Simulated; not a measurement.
# Si3As2: what a guessed cell relaxes into, part 2 of 2

Where does this trial cell of Si3As2 go when cell and atoms are let free?

DFT PBE, scalar-relativistic, plane waves, PAW. The steps go on from the part before.

**4. Relaxation on the finer mesh**

The end of the coarse run is made exact in the group found at a tolerance of 0.06 Å and reduced to its primitive cell.

input.yaml reads:

```yaml
crystal:
  lattice:
    - [2.4950434016, -4.2001597674, 0.0]
    - [2.4950434016, 4.2001597674, 0.0]
    - [0.0, 0.0, 5.4405789376]
  atoms:
    - { symbol: Si, position: [0.0, 0.5, 0.5] }
    - { symbol: Si, position: [0.5, 0.0, 0.5] }
    - { symbol: Si, position: [0.5, 0.5, 0.0] }
    - { symbol: As, position: [0.0, 0.0, 0.0] }
    - { symbol: As, position: [0.0, 0.0, 0.5] }
basis:
  ecutwfc: 420
kpoints:
  mp_grid: { grid: [10, 10, 8] }
hamiltonian:
  xc: pbe
scf:
  occupations: { method: gaussian, width: 0.1 }
output:
  forces: true
  stress: true
  eigenvalues: true
relax:
  adjacent_minimum: "off"
  f_tol: 0.01
  max_steps: 80
  cell: { stress_tol: 0.05 }
```

Launch:

```
$ dft run input.yaml --threads 1 --pin off --max-ram 2560MiB --backend cpu --events-out ev --progress --plain --runs-dir out
```

Output:

```text
Warning: RAYON_NUM_THREADS=1 ignored (pool sized by the plan → 1); use --threads N
Engine: dft, x86_64-unknown-linux-gnu
Pseudopotentials: kind: paw
Pseudopotential: Si, paw, valence charge 4, recommended cutoff 420 eV (normal), Si.paw
Pseudopotential: As, paw, valence charge 15, recommended cutoff 420 eV (normal), As.paw
Functional definition: PBE
  parameter kappa = 0.804
  parameter beta = 0.06672455060314922
  exchange = pbe_x(kappa = kappa, mu = beta*pi^2/3)
  correlation = pbe_c(beta = beta)
Crystal: 5 atoms, lattice volume = 114.030 Å³
Basis set: ecut = 420 eV, 2213 PW (Γ), exchange–correlation on 72×72×80 points (8 copies of the dense FFT grid, shifted against one another)
Bands: 26, of which v1, the nominal top of the filled ones, is band 21 counted from 1 (20 counted from 0)
Symmetry: 8 space group operations
Space group: Cmmm (ITA 65), of the structure as read, at distance tolerance 4.8e-5 Å
k-points: 155 of 800
Non-local potential: Si, projectors of the file, l = 0: 2, l = 1: 2, l = 2: 2
Non-local potential: As, projectors of the file, l = 0: 2, l = 1: 2, l = 2: 3, l = 3: 1
PAW form: soft (Blöchl's): semilocal exchange-correlation on the pseudo side does not see the compensation charge
PAW one-centre angular grid: Si, 110 points (default); XC on 64 Gauss nodes
PAW one-centre angular grid: As, 590 points (default); XC on 64 Gauss nodes
Initial density: superposition of atomic densities (neutral atoms: chi_scale 0, normalization atom), corrected by the library's trained network
Initial wavefunctions: pseudopotential atomic-orbital guess
Functional: x = pbe(κ = 0.804, μ = 0.2195149727645171), c = pbe(β = 0.06672455060314922)
SCF iter   1: F=—  HF=-11615.178108 eV  |F-HF|=—  |Δ(HF+E_count)|=         —  Δρ=2.63e-3  dr2=9.78e-3  ethr=1.77e-3  ⟨swp⟩=6.9  Hψ=19323  notcnv=0
preconditioner: auto → Kerker (q_TF=auto, 2.310 Å⁻¹)  [metal: Δε(μ)=0.015 eV  Ē_g=7.126 eV  σ=0.100 eV  W_gap=0.09  n_scr=22 (ndim 8)  ℏωp=16.3 eV  f_vac=0.000  D(μ)=2.86/eV (n_scr^D=20)]
SCF iter   2: F=—  HF=-11615.177078 eV  |F-HF|=—  |Δ(HF+E_count)|=   1.03e-3  Δρ=1.62e-3  dr2=3.99e-3  ethr=2.33e-5  ⟨swp⟩=1.3  Hψ=5323  notcnv=0  defer=1
SCF iter   3: F=—  HF=-11615.176742 eV  |F-HF|=—  |Δ(HF+E_count)|=   3.36e-4  Δρ=3.24e-4  dr2=2.50e-4  ethr=9.51e-6  ⟨swp⟩=2.0  Hψ=6378  notcnv=0  defer=1
SCF iter   4: F=—  HF=-11615.176596 eV  |F-HF|=—  |Δ(HF+E_count)|=   1.46e-4  Δρ=1.86e-4  dr2=9.44e-5  ethr=5.94e-7  ⟨swp⟩=2.0  Hψ=7102  notcnv=0  defer=1
SCF iter   5: F=—  HF=-11615.176607 eV  |F-HF|=—  |Δ(HF+E_count)|=   1.12e-5  Δρ=1.02e-4  dr2=2.56e-5  ethr=2.25e-7  ⟨swp⟩=1.8  Hψ=4402  notcnv=0  defer=1
SCF iter   6: F=—  HF=-11615.176615 eV  |F-HF|=—  |Δ(HF+E_count)|=   7.74e-6  Δρ=2.71e-5  dr2=1.94e-6  ethr=6.09e-8  ⟨swp⟩=2.0  Hψ=5652  notcnv=0  defer=1
SCF iter   7: F=—  HF=-11615.176616 eV  |F-HF|=—  |Δ(HF+E_count)|=   6.36e-7  Δρ=1.26e-5  dr2=3.16e-7  ethr=4.63e-9  ⟨swp⟩=2.0  Hψ=7215  notcnv=0  defer=1
SCF iter   8: F=-11615.176616 eV  HF=-11615.176616 eV  |F-HF|=2.03e-8  |Δ(HF+E_count)|=   9.19e-8  Δρ=4.91e-6  dr2=6.59e-8  ethr=2.38e-10  ⟨swp⟩=6.2  Hψ=16908  notcnv=0
SCF 1 converged in 8 iterations: F = -11615.176616 eV  dr2 = 6.59e-8
relax step   1: F+E_penalty+E_count = -11615.17661551 eV  Δ(F+E_penalty+E_count) = +0.000e0 eV  max|allowed force component| = 2.169e-31 eV/Å  Δτ_max = 0.0000 Å  P = -0.388 GPa  Ω = 114.030 Å³  (8 SCF iters, dr2 threshold 1.00e-7 eV, accepted)
Crystal: 5 atoms, lattice volume = 110.202 Å³
Basis set: ecut = 420 eV, 2135 PW (Γ), exchange–correlation on 72×72×80 points (8 copies of the dense FFT grid, shifted against one another)
Initial density: handed on by an earlier stage of this run
Initial wavefunctions: those handed on with the density
iter 1 solved again at ethr=1.44e-5 eV; its pass at ethr=3.10e-3 eV (dr2=6.05e-3 eV) is discarded
SCF iter   1: F=—  HF=-11615.278556 eV  |F-HF|=—  |Δ(HF+E_count)|=         —  Δρ=2.46e-3  dr2=7.06e-3  ethr=1.44e-5  ⟨swp⟩=2.0  Hψ=26274  notcnv=0
preconditioner: auto → Kerker (q_TF=auto, 2.323 Å⁻¹)  [metal: Δε(μ)=0.021 eV  Ē_g=7.257 eV  σ=0.100 eV  W_gap=0.12  n_scr=20 (ndim 8)  ℏωp=16.6 eV  f_vac=0.000  D(μ)=2.89/eV (n_scr^D=20)]
SCF iter   2: F=—  HF=-11615.277472 eV  |F-HF|=—  |Δ(HF+E_count)|=   1.08e-3  Δρ=1.53e-3  dr2=2.79e-3  ethr=1.44e-5  ⟨swp⟩=1.0  Hψ=4030  notcnv=0
SCF iter   3: F=—  HF=-11615.276891 eV  |F-HF|=—  |Δ(HF+E_count)|=   5.81e-4  Δρ=1.80e-4  dr2=3.96e-5  ethr=6.64e-6  ⟨swp⟩=2.0  Hψ=5688  notcnv=0
SCF iter   4: F=—  HF=-11615.276824 eV  |F-HF|=—  |Δ(HF+E_count)|=   6.70e-5  Δρ=1.25e-4  dr2=2.11e-5  ethr=9.44e-8  ⟨swp⟩=2.0  Hψ=7280  notcnv=0
SCF iter   5: F=—  HF=-11615.276832 eV  |F-HF|=—  |Δ(HF+E_count)|=   7.85e-6  Δρ=4.20e-5  dr2=3.26e-6  ethr=5.03e-8  ⟨swp⟩=2.2  Hψ=5941  notcnv=0
SCF iter   6: F=-11615.276832 eV  HF=-11615.276832 eV  |F-HF|=1.66e-7  |Δ(HF+E_count)|=   5.60e-7  Δρ=1.16e-5  dr2=2.73e-7  ethr=1.19e-9  ⟨swp⟩=3.6  Hψ=19876  notcnv=0
SCF 2 converged in 6 iterations: F = -11615.276832 eV  dr2 = 2.73e-7
relax step   2: F+E_penalty+E_count = -11615.27683227 eV  Δ(F+E_penalty+E_count) = -1.002e-1 eV  max|allowed force component| = 1.262e-30 eV/Å  Δτ_max = 0.0000 Å  P = +0.864 GPa  Ω = 110.202 Å³  energy of the carried Pulay correction = +4.177e-4 eV  (6 SCF iters, dr2 threshold 5.00e-7 eV, accepted)
Crystal: 5 atoms, lattice volume = 113.000 Å³
Basis set: ecut = 420 eV, 2203 PW (Γ), exchange–correlation on 72×72×80 points (8 copies of the dense FFT grid, shifted against one another)
iter 1 solved again at ethr=6.56e-6 eV; its pass at ethr=3.10e-3 eV (dr2=2.75e-3 eV) is discarded
SCF iter   1: F=—  HF=-11615.297748 eV  |F-HF|=—  |Δ(HF+E_count)|=         —  Δρ=1.15e-3  dr2=2.82e-3  ethr=6.56e-6  ⟨swp⟩=2.1  Hψ=25190  notcnv=0
preconditioner: auto → Kerker (q_TF=auto, 2.313 Å⁻¹)  [metal: Δε(μ)=0.007 eV  Ē_g=7.172 eV  σ=0.100 eV  W_gap=0.04  n_scr=20 (ndim 8)  ℏωp=16.4 eV  f_vac=0.000  D(μ)=3.21/eV (n_scr^D=20)]
SCF iter   2: F=—  HF=-11615.297405 eV  |F-HF|=—  |Δ(HF+E_count)|=   3.43e-4  Δρ=6.81e-4  dr2=8.76e-4  ethr=6.56e-6  ⟨swp⟩=1.1  Hψ=4040  notcnv=0
SCF iter   3: F=—  HF=-11615.297302 eV  |F-HF|=—  |Δ(HF+E_count)|=   1.03e-4  Δρ=1.45e-4  dr2=4.05e-5  ethr=2.08e-6  ⟨swp⟩=2.5  Hψ=7021  notcnv=0
SCF iter   4: F=—  HF=-11615.297248 eV  |F-HF|=—  |Δ(HF+E_count)|=   5.43e-5  Δρ=7.91e-5  dr2=1.27e-5  ethr=9.65e-8  ⟨swp⟩=2.0  Hψ=7260  notcnv=0
SCF iter   5: F=—  HF=-11615.297247 eV  |F-HF|=—  |Δ(HF+E_count)|=   8.82e-7  Δρ=2.62e-5  dr2=2.38e-6  ethr=3.03e-8  ⟨swp⟩=2.6  Hψ=7373  notcnv=0
SCF iter   6: F=-11615.297246 eV  HF=-11615.297247 eV  |F-HF|=2.84e-7  |Δ(HF+E_count)|=   6.20e-8  Δρ=1.16e-5  dr2=3.64e-7  ethr=1.19e-9  ⟨swp⟩=6.4  Hψ=19260  notcnv=0
SCF 3 converged in 6 iterations: F = -11615.297246 eV  dr2 = 3.64e-7
relax step   3: F+E_penalty+E_count = -11615.29724647 eV  Δ(F+E_penalty+E_count) = -2.041e-2 eV  max|allowed force component| = 1.104e-30 eV/Å  Δτ_max = 0.0000 Å  P = -0.238 GPa  Ω = 113.000 Å³  energy of the carried Pulay correction = +1.082e-4 eV  (6 SCF iters, dr2 threshold 5.00e-7 eV, accepted)
Crystal: 5 atoms, lattice volume = 113.708 Å³
Basis set: ecut = 420 eV, 2219 PW (Γ), exchange–correlation on 72×72×80 points (8 copies of the dense FFT grid, shifted against one another)
iter 1 solved again at ethr=9.00e-6 eV; its pass at ethr=3.10e-3 eV (dr2=3.78e-3 eV) is discarded
SCF iter   1: F=—  HF=-11615.308787 eV  |F-HF|=—  |Δ(HF+E_count)|=         —  Δρ=1.58e-3  dr2=3.82e-3  ethr=9.00e-6  ⟨swp⟩=2.0  Hψ=24990  notcnv=0
preconditioner: auto → Kerker (q_TF=auto, 2.311 Å⁻¹)  [metal: Δε(μ)=0.005 eV  Ē_g=7.180 eV  σ=0.100 eV  W_gap=0.03  n_scr=20 (ndim 8)  ℏωp=16.3 eV  f_vac=0.000  D(μ)=3.14/eV (n_scr^D=20)]
SCF iter   2: F=—  HF=-11615.308082 eV  |F-HF|=—  |Δ(HF+E_count)|=   7.05e-4  Δρ=9.54e-4  dr2=1.31e-3  ethr=9.00e-6  ⟨swp⟩=1.0  Hψ=4030  notcnv=0
SCF iter   3: F=—  HF=-11615.307769 eV  |F-HF|=—  |Δ(HF+E_count)|=   3.12e-4  Δρ=1.40e-4  dr2=3.82e-5  ethr=3.12e-6  ⟨swp⟩=2.5  Hψ=7524  notcnv=0
SCF iter   4: F=—  HF=-11615.307706 eV  |F-HF|=—  |Δ(HF+E_count)|=   6.34e-5  Δρ=8.28e-5  dr2=1.18e-5  ethr=9.09e-8  ⟨swp⟩=2.0  Hψ=7304  notcnv=0
SCF iter   5: F=—  HF=-11615.307707 eV  |F-HF|=—  |Δ(HF+E_count)|=   1.25e-6  Δρ=2.58e-5  dr2=1.71e-6  ethr=2.81e-8  ⟨swp⟩=2.3  Hψ=5282  notcnv=0
SCF iter   6: F=-11615.307708 eV  HF=-11615.307707 eV  |F-HF|=5.30e-8  |Δ(HF+E_count)|=   2.95e-7  Δρ=8.93e-6  dr2=1.55e-7  ethr=1.19e-9  ⟨swp⟩=6.2  Hψ=19069  notcnv=0
SCF 4 converged in 6 iterations: F = -11615.307708 eV  dr2 = 1.55e-7
relax step   4: F+E_penalty+E_count = -11615.30770754 eV  Δ(F+E_penalty+E_count) = -1.046e-2 eV  max|allowed force component| = 7.889e-32 eV/Å  Δτ_max = 0.0000 Å  P = -0.005 GPa  Ω = 113.708 Å³  energy of the carried Pulay correction = +2.880e-5 eV  (6 SCF iters, dr2 threshold 5.00e-7 eV, accepted)
Crystal: 5 atoms, lattice volume = 113.794 Å³
iter 1 solved again at ethr=8.58e-8 eV; its pass at ethr=3.10e-3 eV (dr2=3.61e-5 eV) is discarded
SCF iter   1: F=—  HF=-11615.307871 eV  |F-HF|=—  |Δ(HF+E_count)|=         —  Δρ=1.84e-4  dr2=5.05e-5  ethr=8.58e-8  ⟨swp⟩=3.2  Hψ=25057  notcnv=0
preconditioner: auto → Kerker (q_TF=auto, 2.311 Å⁻¹)  [metal: Δε(μ)=0.002 eV  Ē_g=7.180 eV  σ=0.100 eV  W_gap=0.01  n_scr=20 (ndim 8)  ℏωp=16.3 eV  f_vac=0.000  D(μ)=3.11/eV (n_scr^D=20)]
SCF iter   2: F=—  HF=-11615.307833 eV  |F-HF|=—  |Δ(HF+E_count)|=   3.83e-5  Δρ=1.12e-4  dr2=1.78e-5  ethr=8.58e-8  ⟨swp⟩=1.1  Hψ=4041  notcnv=0
SCF iter   3: F=—  HF=-11615.307828 eV  |F-HF|=—  |Δ(HF+E_count)|=   4.59e-6  Δρ=1.66e-5  dr2=5.52e-7  ethr=4.24e-8  ⟨swp⟩=2.6  Hψ=7332  notcnv=0
SCF iter   4: F=—  HF=-11615.307827 eV  |F-HF|=—  |Δ(HF+E_count)|=   5.55e-7  Δρ=9.85e-6  dr2=1.75e-7  ethr=1.31e-9  ⟨swp⟩=2.0  Hψ=7298  notcnv=0
SCF iter   5: F=-11615.307827 eV  HF=-11615.307827 eV  |F-HF|=3.20e-9  |Δ(HF+E_count)|=   1.55e-8  Δρ=3.01e-6  dr2=2.33e-8  ethr=8.26e-11  ⟨swp⟩=3.9  Hψ=16780  notcnv=0
SCF 5 converged in 5 iterations: F = -11615.307827 eV  dr2 = 2.33e-8
relax step   5: F+E_penalty+E_count = -11615.30782737 eV  Δ(F+E_penalty+E_count) = -1.198e-4 eV  max|allowed force component| = 1.609e-29 eV/Å  Δτ_max = 0.0000 Å  P = +0.011 GPa  Ω = 113.794 Å³  energy of the carried Pulay correction = +1.920e-5 eV  (5 SCF iters, dr2 threshold 3.47e-8 eV, accepted)
Basis set: ecut = 420 eV, 2219 PW (Γ), exchange–correlation on 72×72×72 points (8 copies of the dense FFT grid, shifted against one another)
Initial wavefunctions: pseudopotential atomic-orbital guess (no wavefunctions were taken with the density)
iter 1 solved again at ethr=1.48e-7 eV; its pass at ethr=3.10e-3 eV (dr2=6.22e-5 eV) is discarded
SCF iter   1: F=—  HF=-11615.308220 eV  |F-HF|=—  |Δ(HF+E_count)|=         —  Δρ=4.47e-5  dr2=1.77e-7  ethr=1.48e-7  ⟨swp⟩=3.0  Hψ=28918  notcnv=0
preconditioner: auto → Kerker (q_TF=auto, 2.311 Å⁻¹)  [metal: Δε(μ)=0.001 eV  Ē_g=7.179 eV  σ=0.100 eV  W_gap=0.01  n_scr=20 (ndim 8)  ℏωp=16.3 eV  f_vac=0.000  D(μ)=3.11/eV (n_scr^D=20)]
SCF iter   2: F=—  HF=-11615.308255 eV  |F-HF|=—  |Δ(HF+E_count)|=   3.52e-5  Δρ=2.35e-5  dr2=5.94e-8  ethr=4.22e-10  ⟨swp⟩=2.0  Hψ=7324  notcnv=0
SCF iter   3: F=—  HF=-11615.308258 eV  |F-HF|=—  |Δ(HF+E_count)|=   3.45e-6  Δρ=2.10e-6  dr2=4.46e-9  ethr=1.41e-10  ⟨swp⟩=2.0  Hψ=5786  notcnv=0
SCF iter   4: F=—  HF=-11615.308259 eV  |F-HF|=—  |Δ(HF+E_count)|=   7.84e-9  Δρ=9.47e-7  dr2=1.68e-9  ethr=1.06e-11  ⟨swp⟩=2.0  Hψ=7296  notcnv=0
SCF iter   5: F=—  HF=-11615.308259 eV  |F-HF|=—  |Δ(HF+E_count)|=   2.25e-9  Δρ=3.44e-7  dr2=2.68e-10  ethr=3.99e-12  ⟨swp⟩=2.0  Hψ=7171  notcnv=0
SCF iter   6: F=-11615.308259 eV  HF=-11615.308259 eV  |F-HF|=1.46e-11  |Δ(HF+E_count)|=  8.55e-11  Δρ=1.49e-7  dr2=2.34e-11  ethr=1.00e-12  ⟨swp⟩=3.1  Hψ=18011  notcnv=0
SCF 6 converged in 6 iterations: F = -11615.308259 eV  dr2 = 2.34e-11
relax step   6: F+E_penalty+E_count = -11615.30825851 eV  Δ(F+E_penalty+E_count) = -4.311e-4 eV  max|allowed force component| = 1.609e-29 eV/Å  Δτ_max = 0.0000 Å  P = +0.018 GPa  Ω = 113.794 Å³  stress off target by 3.97e-2 GPa  SCF on the basis re-selected at this cell (its energy is not comparable with the rows above)  (6 SCF iters)
basis re-selected at this cell: Δ(F+E_penalty+E_count) = -4.311e-4 eV, ΔP = +0.007 GPa vs the last step (what re-selecting the basis moved, of the pressure what is left beyond the Pulay correction that the steps carried, after the strain that the cell walked since its last selection, with what the two solves' SCF thresholds leave and, on support functions, any second-order correction that the steps lacked; it is no measure of the basis error at this ecutwfc). The dense FFT grid was sized anew with the basis: this SCF ran on 36×36×36 points, the steps before it on 36×36×40, so part of this shift can come from that change (see relax.cell in the input reference). This SCF's stress stands 3.97e-2 GPa from its target on what of the cell is left free (relax.cell.stress_tol is 5.00e-2 GPa) and its largest allowed force component is 1.61e-29 eV/Å (relax.f_tol is 1.00e-2 eV/Å): within both
SCF converged after 6 iterations
Free energy (F): -11615.308259 eV
Harris-Foulkes:  -11615.308259 eV  (|F-HF|=1.46e-11)
Internal energy: -11615.292690 eV  (E = F + TS)
E sigma→0 (E₀):  -11615.300474 eV
Entropy (-TS):   -0.015569 eV (-3.114 meV/atom)
Fermi energy:    6.924277 eV
--- Per-component energies (eV) ---
  E_band       = -546.125464
  E_kinetic    = 318.903726
  E_local      = -4803.555444  (includes V_loc(G=0)·N_el)
  E_nonlocal   = -1263.683981
  E_hartree    = 2518.419192
  E_xc         = -321.052306
  E_vxc        = -294.513395  (∫ρ·V_xc dr)
  E_paw        = -5205.741657  (= ΣΔE_a)
  E_vpaw       = 459.885265  (= ΣTr[D̂ρ^β])
  E_aug_tail   = 0.000038  (compensation charges beyond the density's cutoff)
  E_ewald      = -2858.582258
  E_smearing   = -0.015569  (= −TS)
  E_closure    = -0.000000  (closes the sum)
  Σ components = -11615.308259   (vs F -11615.308259, Δ=0.00e0)
--- Forces (eV/Å), atoms counted from 1 ---
  atom   1  Si     0.00000000    -0.00000000     0.00000000
  atom   2  Si    -0.00000000     0.00000000     0.00000000
  atom   3  Si    -0.00000000     0.00000000     0.00000000
  atom   4  As     0.00000000    -0.00000000     0.00000000
  atom   5  As     0.00000000    -0.00000000     0.00000000
  max |Σ_I F_I| component: 1.42e-29 eV/Å
--- Stress (GPa, compression-positive) ---
        0.031055       0.000000      -0.000000
        0.000000       0.039684       0.000000
       -0.000000       0.000000      -0.017228
  P = ⅓ Tr σ = 0.0178 GPa (0.178 kbar)
--- Band table (eV; the first three rows and the last of 155) ---
  k-point 0: bands = ["-29.0727", "-29.0413", "-29.0206", "-29.0050", "-28.9971", "-28.8571", "-28.8500", "-28.8245", "-28.8127", "-28.8120", "-6.8149", "-3.4911", "-0.0190", "0.6583", "1.0378", "1.8169", "2.6518", "3.3542", "3.8459", "4.8647", "6.2360", "6.6448", "8.7308", "9.2241", "9.9390", "9.9425"]
  k-point 1: bands = ["-29.0706", "-29.0411", "-29.0203", "-29.0050", "-28.9969", "-28.8587", "-28.8503", "-28.8248", "-28.8127", "-28.8127", "-6.7476", "-3.7285", "-0.0391", "0.6775", "1.4323", "1.8722", "2.6231", "3.3684", "3.8827", "4.7080", "6.0509", "6.6434", "8.2854", "9.0258", "9.7229", "10.2834"]
  k-point 2: bands = ["-29.0655", "-29.0405", "-29.0196", "-29.0050", "-28.9963", "-28.8629", "-28.8511", "-28.8254", "-28.8142", "-28.8127", "-6.5523", "-4.2675", "-0.0149", "0.7255", "2.0260", "2.1070", "2.7898", "3.4035", "3.9871", "4.3327", "5.6404", "6.6677", "7.5266", "8.6459", "9.3172", "10.9058"]
  k-point 154: bands = ["-29.0577", "-29.0398", "-29.0186", "-29.0047", "-28.9952", "-28.8698", "-28.8522", "-28.8262", "-28.8160", "-28.8127", "-5.1546", "-4.9801", "-3.3532", "1.7672", "1.9805", "2.1570", "2.5288", "2.8306", "6.2925", "6.5693", "7.2343", "7.4443", "8.1136", "8.8135", "8.9114", "9.8341"]
--- Relaxed structure (5 steps of the walk, 5 accepted, 1 SCFs on fresh bases) ---
  F+E_penalty+E_count = -11615.30825851 eV   max|allowed force component| = 1.609e-29 eV/Å   (the final SCF, on the basis selected at the relaxed cell)
  cell:  # Å, volume = 113.7944 Å³
    - [2.421015826465218, -4.443806207560305, 0.0]
    - [2.421015826465218, 4.443806207560305, 0.0]
    - [0.0, 0.0, 5.288568510533778]
  atoms:
    - { symbol: Si, position: [-5.551115123125783e-17, 0.5, 0.5] }
    - { symbol: Si, position: [0.5, -5.551115123125783e-17, 0.5] }
    - { symbol: Si, position: [0.5, 0.5, 0.0] }
    - { symbol: As, position: [0.0, 0.0, 0.0] }
    - { symbol: As, position: [0.0, 0.0, 0.5] }
```

It took 4 min on 1 thread of Intel Xeon at 2.70GHz, shared host; peak memory 0.66 GiB.

The steps of the relaxation:

```
step  energy from step 1 (eV/cell)  largest force component (eV/Å)  pressure (GPa)  volume (Å³)
   1                        0.0000                          0.0000           -0.39       114.03
   2                       -0.1002                          0.0000            0.86       110.20
   3                       -0.1206                          0.0000           -0.24       113.00
   4                       -0.1311                          0.0000           -0.01       113.71
   5                       -0.1312                          0.0000            0.01       113.79
   6                       -0.1316                          0.0000            0.02       113.79
```

Step 1 is the start. Step 6 repeats the geometry before it on a plane-wave basis chosen anew for that cell, so its energy need not be comparable with the rows above.

Lengths and angles in the start's conventional setting:

|  | before | after | change |
| --- | --- | --- | --- |
| a (Å) | 4.990 | 4.842 | -3.0 % |
| b (Å) | 8.400 | 8.888 | +5.8 % |
| c (Å) | 5.441 | 5.289 | -2.8 % |
| volume (Å³/atom) | 22.81 | 22.76 | -0.2 % |
| shortest distance (Å) | 2.443 | 2.421 | -0.9 % |
| space group (0.01 Å) | Cmmm | Cmmm | same |

The run keeps the 8 symmetry operations of the start, so it could not have lowered the symmetry.

**5. Changed: ecutwfc 250 eV**

input.yaml reads:

```yaml
crystal:
  lattice:
    - [2.4210158265, -4.4438062076, 0.0]
    - [2.4210158265, 4.4438062076, 0.0]
    - [0.0, 0.0, 5.2885685105]
  atoms:
    - { symbol: Si, position: [0.0, 0.5, 0.5] }
    - { symbol: Si, position: [0.5, 0.0, 0.5] }
    - { symbol: Si, position: [0.5, 0.5, 0.0] }
    - { symbol: As, position: [0.0, 0.0, 0.0] }
    - { symbol: As, position: [0.0, 0.0, 0.5] }
basis:
  ecutwfc: "250 eV"
kpoints:
  mp_grid: { grid: [10, 10, 8] }
hamiltonian:
  xc: pbe
scf:
  occupations: { method: gaussian, width: 0.1 }
output:
  forces: true
  eigenvalues: true
  stress: true
```

Launch:

```
$ dft run input.yaml --threads 1 --pin off --max-ram 2560MiB --backend cpu --events-out ev --progress --plain --runs-dir out
```

Output, cut to the lines that bear on the results:

```text
Warning: basis.ecutwfc = 250 eV is below the records' recommended 420 eV, and the density's cutoff is lower with it unless basis.ecutrho_ratio is high enough to keep the records' density cutoff: compare with a run at a higher cutoff
Warning: RAYON_NUM_THREADS=1 ignored (pool sized by the plan → 1); use --threads N
[...]
[... 4 set-up lines as earlier in the session ...]
[...]
Crystal: 5 atoms, lattice volume = 113.794 Å³
Basis set: ecut = 250 eV, 1037 PW (Γ), exchange–correlation on 54×54×60 points (8 copies of the dense FFT grid, shifted against one another)
Bands: 26, of which v1, the nominal top of the filled ones, is band 21 counted from 1 (20 counted from 0)
[... 2 set-up lines as earlier in the session ...]
k-points: 155 of 800
[...]
SCF iter   1: F=—  HF=-11613.973657 eV  |F-HF|=—  |Δ(HF+E_count)|=         —  Δρ=3.76e-3  dr2=1.94e-2  ethr=1.77e-3  ⟨swp⟩=6.5  Hψ=18152  notcnv=0
[...]
SCF iter   8: F=-11613.823150 eV  HF=-11613.823150 eV  |F-HF|=3.35e-9  |Δ(HF+E_count)|=   6.25e-9  Δρ=4.74e-6  dr2=5.31e-8  ethr=2.38e-10  ⟨swp⟩=5.4  Hψ=14227  notcnv=0
[...]
SCF converged after 8 iterations
Free energy (F): -11613.823150 eV
[...]
E sigma→0 (E₀):  -11613.815388 eV
Entropy (-TS):   -0.015524 eV (-3.105 meV/atom)
Fermi energy:    6.924691 eV
[...]
--- Forces (eV/Å), atoms counted from 1 ---
  atom   1  Si     0.00000000     0.00000000    -0.00000000
  atom   2  Si     0.00000000     0.00000000    -0.00000000
  atom   3  Si    -0.00000000     0.00000000    -0.00000000
  atom   4  As     0.00000000     0.00000000     0.00000000
  atom   5  As    -0.00000000     0.00000000     0.00000000
[...]
--- Stress (GPa, compression-positive) ---
        0.358301       0.000000      -0.000000
        0.000000       0.190452       0.000000
       -0.000000       0.000000      -0.225409
  P = ⅓ Tr σ = 0.1078 GPa (1.078 kbar)
--- Band table (eV; the first three rows and the last of 155) ---
[... band rows left out ...]
[...]
```

Wall time 19 s (1 thread of Intel Xeon at 2.70GHz, shared host); peak memory 0.45 GiB.

| run | ending | energy change | pressure (GPa) | gap (eV) | force (eV/Å) | cycles | time |
| --- | --- | --- | --- | --- | --- | --- | --- |
| step 4 | converged | 0 | 0.0 | 0.00 | 0.00 | - | 4 min |
| variant | converged | +297.0 meV/atom | 0.1 | 0.00 | 0.00 | 8 | 19 s |

Changing the cutoff moves the energy by +297.0 meV/atom. The lower cutoff gives the higher energy: the smaller basis describes the state less well. The log warns that the cutoff is under what these potentials recommend, so the shift is basis error. The variant is not converged in its settings.

**6. Outcome**

The summary covers parts 1 to 2. Changes of volume or cell count from the first structure of part 1.

```
                              quantity                                                                      value
symmetry at the end (tolerance 0.05 Å)                                                  space group Cmmm (No. 65)
                     conventional cell  a = 4.842 Å, b = 8.888 Å, c = 5.289 Å, α = 90.00°, β = 90.00°, γ = 90.00°
                                volume                                                              22.76 Å³/atom
              energy over the elements                                                              +0.88 eV/atom
                       gap on the mesh                                                               none (metal)
```

**Reading.** The space group Cmmm (No. 65) is kept, and the volume per atom grows by 27.5 % from the first guess. The formation energy is positive, so the separate elements lie lower. No finished test with a distortion of lower symmetry is shown, so the end may be a saddle point.
